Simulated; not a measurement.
# CoO: magnetic order and moments, part 4 of 4

Aim, for CoO: find which magnetic order is lowest.

DFT PBE, scalar-relativistic, plane waves, PAW for the base; runs at other levels say so in their headings and inputs. Earlier steps stand in the parts before.

### Step 6. Magnetic start with U = 5 eV: antiferromagnetic, doubled cell, propagation vector (0, 1/2, 1/2)

Contents of input.yaml:

```yaml
crystal:
  lattice:
    - [0.0, 2.2499728228, 2.2499728228]
    - [4.4999456457, 2.2499728228, 2.2499728228]
    - [4.4999456457, 4.4999456457, 0.0]
  atoms:
    - { symbol: Co, position: [0.0, 1.0, 1.0], spin: 3.0 }
    - { symbol: O, position: [0.25, 0.25, 0.0] }
    - { symbol: Co, position: [0.0, 1.0, 0.5], spin: -3.0 }
    - { symbol: O, position: [0.25, 0.25, 0.5] }
basis:
  ecutwfc: 420
kpoints:
  mp_grid: { grid: [16, 16, 8] }
hamiltonian:
  xc: pbe
  hubbard: { sites: [{ species: Co, l: d, u_eff: 5.0 }] }
scf:
  occupations: { method: gaussian, width: 0.05 }
output:
  forces: true
  stress: true
  eigenvalues: true
  populations: true
magnetization:
  spin_polarized: true
```

Run with:

```bash
> dft run input.yaml --threads 1 --pin off --max-ram 2560MiB --backend cpu --events-out ev --progress --plain --runs-dir out
```

What it wrote:

```text
Warning: RAYON_NUM_THREADS=1 ignored (pool sized by the plan → 1); use --threads N
basis.fft_grid_basis auto: the FFT boxes are laid along the combinations [[1, 0, 0], [0, 1, -1], [-1, 1, 0]] of the cell's own vectors, 3.182, 3.182 and 4.500 Å long. The dense box has 24×24×32 points. Along the cell's own vectors, as sized, it would have 24×40×45, 2.34 times as many. basis.fft_grid_basis: typed keeps the cell's own vectors: state it where this run's energies or levels are differenced outside the engine with another run's, or held beside a run that keeps those vectors.
Co: projections on atomic orbitals take those of the free atom [Ne] 3s2 3p6 3d7 4s2, of charge +0.00 (hamiltonian.pseudopotentials.projection_atoms); the dataset's partial waves leave at most 1.4e-6 of an orbital's norm unspanned inside its sphere
O: projections on atomic orbitals take those of the free atom [He] 2s2 2p4, of charge +0.00 (hamiltonian.pseudopotentials.projection_atoms); the dataset's partial waves leave at most 1.9e-8 of an orbital's norm unspanned inside its sphere
Engine: dft, aarch64-unknown-linux-gnu
Pseudopotentials: kind: paw
Pseudopotential: Co, paw, valence charge 17, recommended cutoff 420 eV (normal), Co.paw
Pseudopotential: O, paw, valence charge 6, recommended cutoff 420 eV (normal), O.paw
Functional definition: PBE
  parameter kappa = 0.804
  parameter beta = 0.06672455060314922
  exchange = pbe_x(kappa = kappa, mu = beta*pi^2/3)
  correlation = pbe_c(beta = beta)
Crystal: 4 atoms, lattice volume = 45.561 Å³
Basis set: ecut = 420 eV, 903 PW (Γ), FFT grids on a1, a2−a3, −a1+a2, exchange–correlation on 48×48×64 points (8 copies of the dense FFT grid, shifted against one another)
Bands: 32, of which v1, the nominal top of the filled ones, is band 23 counted from 1 (22 counted from 0)
Symmetry: 8 space group operations
Space group: P-4m2 (ITA 115), of the structure as read, at distance tolerance 3.6e-5 Å
Magnetic group: BNS 115.290 (UNI 950), of the structure as read, at distance tolerance 3.6e-5 Å
k-points: 205 of 2048 (time reversal used)
Non-local potential: Co, projectors of the file, l = 0: 3, l = 1: 2, l = 2: 3, l = 3: 1
Non-local potential: O, projectors of the file, l = 0: 2, l = 1: 2, l = 2: 1
PAW form: soft (Blöchl's): semilocal exchange-correlation on the pseudo side does not see the compensation charge
PAW one-centre angular grid: Co, 590 points (default); XC on 64 Gauss nodes
PAW one-centre angular grid: O, 110 points (default); XC on 64 Gauss nodes
Initial density: superposition of atomic densities (chi_scale 0.1, normalization cell, long waves kept (reshape's long-wave potential 0.00 eV rms))
Starting moments: Σ|m| = 6 μB on 2 of 4 sites
Starting magnetic order: antiferromagnet; a translation exchanges its spin sublattices: spin-degenerate at every k-point
Initial wavefunctions: pseudopotential atomic-orbital guess
Functional: x = pbe(κ = 0.804, μ = 0.2195149727645171), c = pbe(β = 0.06672455060314922)
SCF iter   1: F=—  HF=-11381.358350 eV  |F-HF|=—  |Δ(HF+E_count)|=         —  Δρ=1.72e-1 (↑1.72e-1 ↓1.72e-1)  dr2=3.17e1  dr2_m=3.05e0  M=0.000 μB ∫|m|=3.801 μB  β_m=0.30  ethr=3.10e-3  ⟨swp⟩=5.4  Hψ=24730  notcnv=0  defer=27
preconditioner: auto → Kerker (q_TF=auto, 2.733 Å⁻¹)  [metal: Δε(μ)=0.003 eV  Ē_g=13.119 eV  σ=0.050 eV  W_gap=0.04  n_scr=14 (ndim 8)  ℏωp=30.1 eV  f_vac=0.000  D(μ)=3.66/eV (n_scr^D=36)]
spin=Collinear: Kerker preconditioning applied to the charge; magnetization (m = ρ↑ − ρ↓) channel mixes plain (no charge-response kernel on spin).
SCF iter   2: F=—  HF=-11378.710121 eV  |F-HF|=—  |Δ(HF+E_count)|=    2.65e0  Δρ=4.93e-2 (↑4.93e-2 ↓4.93e-2)  dr2=1.43e0  dr2_m=3.49e-1  M=0.000 μB ∫|m|=5.111 μB  β_m=1.00  ethr=3.10e-3  ⟨swp⟩=3.0  Hψ=15108  notcnv=0  defer=718
SCF iter   3: F=—  HF=-11380.165127 eV  |F-HF|=—  |Δ(HF+E_count)|=    1.46e0  Δρ=3.35e-2 (↑3.35e-2 ↓3.35e-2)  dr2=9.63e-1  dr2_m=2.11e-2  M=0.000 μB ∫|m|=5.249 μB  β_m=1.00  ethr=3.10e-3  ⟨swp⟩=2.0  Hψ=9254  notcnv=0  defer=769
SCF iter   4: F=—  HF=-11381.308965 eV  |F-HF|=—  |Δ(HF+E_count)|=    1.14e0  Δρ=2.37e-2 (↑2.37e-2 ↓2.37e-2)  dr2=5.02e-1  dr2_m=1.18e-3  M=0.000 μB ∫|m|=5.243 μB  β_m=1.00  ethr=2.09e-3  ⟨swp⟩=2.6  Hψ=12637  notcnv=0  defer=777
SCF iter   5: F=—  HF=-11381.735410 eV  |F-HF|=—  |Δ(HF+E_count)|=   4.26e-1  Δρ=1.02e-2 (↑1.02e-2 ↓1.02e-2)  dr2=7.67e-2  dr2_m=1.59e-2  M=0.000 μB ∫|m|=5.363 μB  β_m=1.00  ethr=1.09e-3  ⟨swp⟩=2.1  Hψ=9898  notcnv=0  defer=777
SCF iter   6: F=—  HF=-11382.102405 eV  |F-HF|=—  |Δ(HF+E_count)|=   3.67e-1  Δρ=6.39e-3 (↑6.39e-3 ↓6.39e-3)  dr2=6.17e-2  dr2_m=2.43e-3  M=0.000 μB ∫|m|=5.415 μB  β_m=1.00  ethr=1.67e-4  ⟨swp⟩=3.0  Hψ=13735  notcnv=0  defer=780
SCF iter   7: F=—  HF=-11382.288900 eV  |F-HF|=—  |Δ(HF+E_count)|=   1.86e-1  Δρ=3.08e-3 (↑3.08e-3 ↓3.08e-3)  dr2=1.14e-2  dr2_m=2.76e-4  M=0.000 μB ∫|m|=5.428 μB  β_m=0.30  ethr=1.34e-4  ⟨swp⟩=2.2  Hψ=9685  notcnv=0  defer=780
Mixer restart at iter 7: flushing history
spin-set hold released at iteration 7 (site moments contracting): the magnetisation degrees of freedom join the quasi-Newton model from the next iteration; the mixer history was flushed
SCF iter   8: F=—  HF=-11382.396465 eV  |F-HF|=—  |Δ(HF+E_count)|=   1.08e-1  Δρ=2.55e-3 (↑2.55e-3 ↓2.55e-3)  dr2=6.05e-3  dr2_m=7.37e-4  M=0.000 μB ∫|m|=5.441 μB  β_m=0.65  ethr=2.48e-5  ⟨swp⟩=1.6  Hψ=8680  notcnv=0  defer=778
SCF iter   9: F=—  HF=-11382.516720 eV  |F-HF|=—  |Δ(HF+E_count)|=   1.20e-1  Δρ=1.48e-3 (↑1.48e-3 ↓1.48e-3)  dr2=1.62e-3  dr2_m=5.65e-4  M=0.000 μB ∫|m|=5.483 μB  β_m=0.76  ethr=1.31e-5  ⟨swp⟩=2.0  Hψ=11984  notcnv=0  defer=777
SCF iter  10: F=—  HF=-11382.516810 eV  |F-HF|=—  |Δ(HF+E_count)|=   8.91e-5  Δρ=8.38e-4 (↑8.38e-4 ↓8.38e-4)  dr2=4.59e-4  dr2_m=4.21e-5  M=0.000 μB ∫|m|=5.482 μB  β_m=0.75  ethr=3.52e-6  ⟨swp⟩=2.1  Hψ=11206  notcnv=0  defer=776
SCF iter  11: F=—  HF=-11382.516722 eV  |F-HF|=—  |Δ(HF+E_count)|=   8.75e-5  Δρ=2.15e-4 (↑2.15e-4 ↓2.15e-4)  dr2=5.32e-5  dr2_m=1.61e-6  M=0.000 μB ∫|m|=5.483 μB  β_m=0.88  ethr=9.97e-7  ⟨swp⟩=2.0  Hψ=8459  notcnv=0  defer=776
SCF iter  12: F=—  HF=-11382.516739 eV  |F-HF|=—  |Δ(HF+E_count)|=   1.70e-5  Δρ=1.21e-4 (↑1.21e-4 ↓1.21e-4)  dr2=1.84e-5  dr2_m=1.57e-7  M=0.000 μB ∫|m|=5.483 μB  β_m=0.90  ethr=1.16e-7  ⟨swp⟩=2.0  Hψ=8399  notcnv=0  defer=776
SCF iter  13: F=—  HF=-11382.516741 eV  |F-HF|=—  |Δ(HF+E_count)|=   2.31e-6  Δρ=4.74e-5 (↑4.74e-5 ↓4.74e-5)  dr2=3.12e-6  dr2_m=1.17e-7  M=0.000 μB ∫|m|=5.483 μB  β_m=0.95  ethr=4.00e-8  ⟨swp⟩=2.0  Hψ=8453  notcnv=0  defer=776
SCF iter  14: F=—  HF=-11382.516743 eV  |F-HF|=—  |Δ(HF+E_count)|=   1.31e-6  Δρ=1.67e-5 (↑1.67e-5 ↓1.67e-5)  dr2=3.13e-7  dr2_m=4.67e-9  M=0.000 μB ∫|m|=5.483 μB  β_m=0.97  ethr=6.78e-9  ⟨swp⟩=2.0  Hψ=8448  notcnv=0  defer=776
SCF iter  15: F=-11382.516743 eV  HF=-11382.516743 eV  |F-HF|=1.36e-8  |Δ(HF+E_count)|=   2.21e-7  Δρ=2.94e-6 (↑2.94e-6 ↓2.94e-6)  dr2=1.57e-8  dr2_m=4.52e-11  M=0.000 μB ∫|m|=5.483 μB  ethr=2.17e-10  ⟨swp⟩=9.9  Hψ=30524  notcnv=0
SCF 1 converged in 15 iterations: F = -11382.516743 eV  dr2 = 1.57e-8
Symmetry: 2 space group operations
k-points: 586 of 2048 (time reversal used)
Initial density: read from a saved state, or passed on in memory by an earlier SCF of this step, an earlier step, the calling program or the single point that the run made first
Starting moments: Σ|m| = 6 μB on 2 of 4 sites; this step starts from the density that it was given
Initial wavefunctions: those read from a saved state, or passed on in memory by an earlier step or the calling program
the translation (0, 0, 0.5) carries every atom to within crystal.symmetry.tolerance of an atom of its element with the starting moment reversed, but both spin channels are solved: the run starts from a saved state that isn't shown to keep it, or this solve from the single point that its walk made first
iter 1 solved again at ethr=3.42e-11 eV; its pass at ethr=2.17e-6 eV (dr2=1.57e-8 eV) is discarded
SCF iter   1: F=—  HF=-11382.516743 eV  |F-HF|=—  |Δ(HF+E_count)|=         —  Δρ=2.94e-6 (↑2.94e-6 ↓2.94e-6)  dr2=1.57e-8  dr2_m=4.53e-11  M=0.000 μB ∫|m|=5.483 μB  ethr=3.42e-11  ⟨swp⟩=1.0  Hψ=172634  notcnv=0
preconditioner: auto → none  [insulator: Δε(μ)=1.413 eV  Ē_g=13.506 eV  σ=0.050 eV  W_gap=1.00  n_scr=14 (ndim 8)  ℏωp=30.1 eV  f_vac=0.043  D(μ)=0.00/eV (n_scr^D=0)  ε∞_Penn≈6.0]
SCF iter   2: F=-11382.516743 eV  HF=-11382.516743 eV  |F-HF|=6.39e-8  |Δ(HF+E_count)|=   3.81e-8  Δρ=7.58e-6 (↑7.58e-6 ↓7.58e-6)  dr2=6.52e-8  dr2_m=2.23e-10  M=0.000 μB ∫|m|=5.483 μB  ethr=3.42e-11  ⟨swp⟩=1.0  Hψ=143418  notcnv=0
SCF 2 converged in 2 iterations: F = -11382.516743 eV  dr2 = 6.52e-8
SCF converged after 15 iterations
Magnetization: 0.0000 μB (23.0000 up, 23.0000 down)
Absolute magnetization: 5.4820 μB (∫|ρ↑−ρ↓|, with the PAW one-centre terms)
Spin contamination: 2.9188 ħ² per cell (⟨S²⟩ above its minimum at these occupations)
Per-site moments (μB) at R_I (Å): [(2.4123985944950594, 0.8037701192392784), (-3.793636107020989e-16, 0.8037701192392784), (-2.4123985944950594, 0.8037701192392784), (3.7877322873786264e-16, 0.8037701192392784)]
Free energy (F): -11382.516743 eV
Harris-Foulkes:  -11382.516743 eV  (|F-HF|=1.36e-8)
Internal energy: -11382.516743 eV  (E = F + TS)
E sigma→0 (E₀):  -11382.516743 eV
Fermi energy:    10.908985 eV
--- Per-component energies (eV) ---
  E_band       = -765.371093
  E_kinetic    = 1239.107102
  E_local      = -7739.595338  (includes V_loc(G=0)·N_el)
  E_nonlocal   = 1026.572944
  E_hartree    = 3193.201296
  E_xc         = -458.334308
  E_vxc        = -588.893245  (∫ρ·V_xc dr)
  E_hubbard    = 1.744047  (on-site DFT+U / exact-exchange correction)
  E_vhub       = -32.951261  (the Hubbard potential's part of the band-sum identity)
  E_paw        = -3353.523891  (= ΣΔE_a)
  E_vpaw       = -1056.024696  (= ΣTr[D̂ρ^β])
  E_aug_tail   = 0.005399  (compensation charges beyond the density's cutoff)
  E_ewald      = -5291.693995
  E_smearing   = -0.000000  (= −TS)
  E_closure    = 0.000000  (closes the sum)
  Σ components = -11382.516743   (vs F -11382.516743, Δ=0.00e0)
--- Forces (eV/Å), atoms counted from 1 ---
  atom   1  Co     0.00000000     0.00000000     0.00000000
  atom   2  O      0.00000000    -0.00000000    -0.00000000
  atom   3  Co     0.00000000     0.00000000     0.00000000
  atom   4  O     -0.00000000    -0.00000000    -0.00000000
  max |Σ_I F_I| component: 7.03e-17 eV/Å
--- Stress (GPa, compression-positive) ---
       13.573237       0.000000       0.000000
        0.000000      14.190961       0.000000
        0.000000       0.000000      14.190961
  P = ⅓ Tr σ = 13.9851 GPa (139.851 kbar)
--- Band table (eV; the first three rows and the last of 410) ---
  k-point 0 ↑: bands = ["-85.7163", "-82.5736", "-49.0124", "-48.9885", "-48.9885", "-45.9220", "-45.9200", "-45.9200", "-8.2411", "-7.3815", "3.7240", "4.0564", "4.0564", "4.1637", "6.5643", "6.9216", "6.9216", "6.9686", "8.0715", "8.6508", "8.8101", "9.3949", "9.3949", "11.6148", "13.9274", "14.9230", "14.9230", "17.1641", "21.6566", "22.5130", "25.3671", "25.3671"]
  k-point 1 ↑: bands = ["-85.7162", "-82.5735", "-49.0122", "-48.9902", "-48.9885", "-45.9224", "-45.9213", "-45.9198", "-8.1771", "-7.3836", "3.7716", "4.0731", "4.0811", "4.2753", "6.2909", "6.6531", "6.9315", "7.1442", "8.0040", "8.5059", "8.7383", "9.1923", "9.5271", "12.1672", "13.9440", "14.8096", "14.8882", "17.4777", "21.6473", "22.1268", "24.6491", "25.2527"]
  k-point 2 ↑: bands = ["-85.7160", "-82.5732", "-49.0117", "-48.9942", "-48.9882", "-45.9267", "-45.9213", "-45.9195", "-8.0074", "-7.4011", "3.7711", "4.1132", "4.3307", "4.5300", "5.9482", "6.0822", "6.7340", "7.3019", "7.9411", "8.0566", "8.6762", "9.0198", "9.8166", "13.1480", "14.1406", "14.5443", "14.7963", "18.2385", "20.8860", "21.6356", "23.3006", "24.1752"]
  k-point 204 ↓: bands = ["-85.7154", "-82.5725", "-49.0100", "-48.9990", "-48.9990", "-45.9322", "-45.9322", "-45.9193", "-7.3804", "-7.3804", "3.6859", "3.7785", "4.9035", "5.0865", "5.0865", "6.9618", "6.9750", "7.4364", "7.4364", "7.5948", "8.0320", "8.7259", "8.9420", "13.0545", "13.0545", "14.1055", "17.0833", "17.0833", "21.3208", "21.8658", "22.3595", "22.7990"]
Occupation matrices written to <dir>
--- Löwdin populations: 4 sites ---
  site symbol       q [e]    m [muB]
     0     Co     15.8072     2.6303
     1      O      7.0504     0.0000
     2     Co     15.8072    -2.6303
     3      O      7.0504     0.0000
  spilling = 0.006194 (of n_electrons = 46.000000)
```

Run time: 2.8 min. Hardware: 1 thread of Arm Neoverse V1, shared host; peak memory 1.8 GiB.

Result: -2845.6292 eV/atom at zero smearing, pressure 13.99 GPa and a gap of 1.41 eV on the mesh. Site moments in spheres: Co +2.41, Co -2.41 μB; cell moment 0.00 μB.

### Step 7. Which state is lowest with U = 5 eV

All runs keep the base geometry. A propagation vector, in units of the reciprocal vectors, doubles the cell. Energies are extrapolated to zero smearing. The moments by site are integrated in spheres around the atoms, sized by the neighbour distance.

```
                                                            start               ends  energy above the lowest (meV/atom)   site moments (μB)  gap on the mesh (eV)  pressure (GPa)  CPU time
antiferromagnetic, doubled cell, propagation vector (0, 1/2, 1/2)  antiferromagnetic                                0.00  Co +2.41, Co -2.41                  1.41            14.0   2.8 min
                                                    ferromagnetic      ferromagnetic                                52.1   Co +2.47, O +0.18                  0.60            17.1   1.7 min
```

### Step 8. Summary of results

The summary covers parts 1 to 4.

| quantity | value |
| --- | --- |
| lowest state with U = 3 eV | antiferromagnetic; moments Co +2.33, Co -2.33 μB; gap 0.95 eV |
| lowest state with U = 5 eV | antiferromagnetic; moments Co +2.41, Co -2.41 μB; gap 1.41 eV |

Lowest with U = 3 eV: the antiferromagnetic state (site moments Co +2.33, Co -2.33 μB); the best ferromagnetic state lies 70.2 meV/atom higher. Lowest with U = 5 eV: the antiferromagnetic state (site moments Co +2.41, Co -2.41 μB); the best ferromagnetic state lies 52.1 meV/atom higher. Only these starts were tried, so a lower state is not ruled out. Other magnetic orders or occupations could lie lower; they were not searched in full.
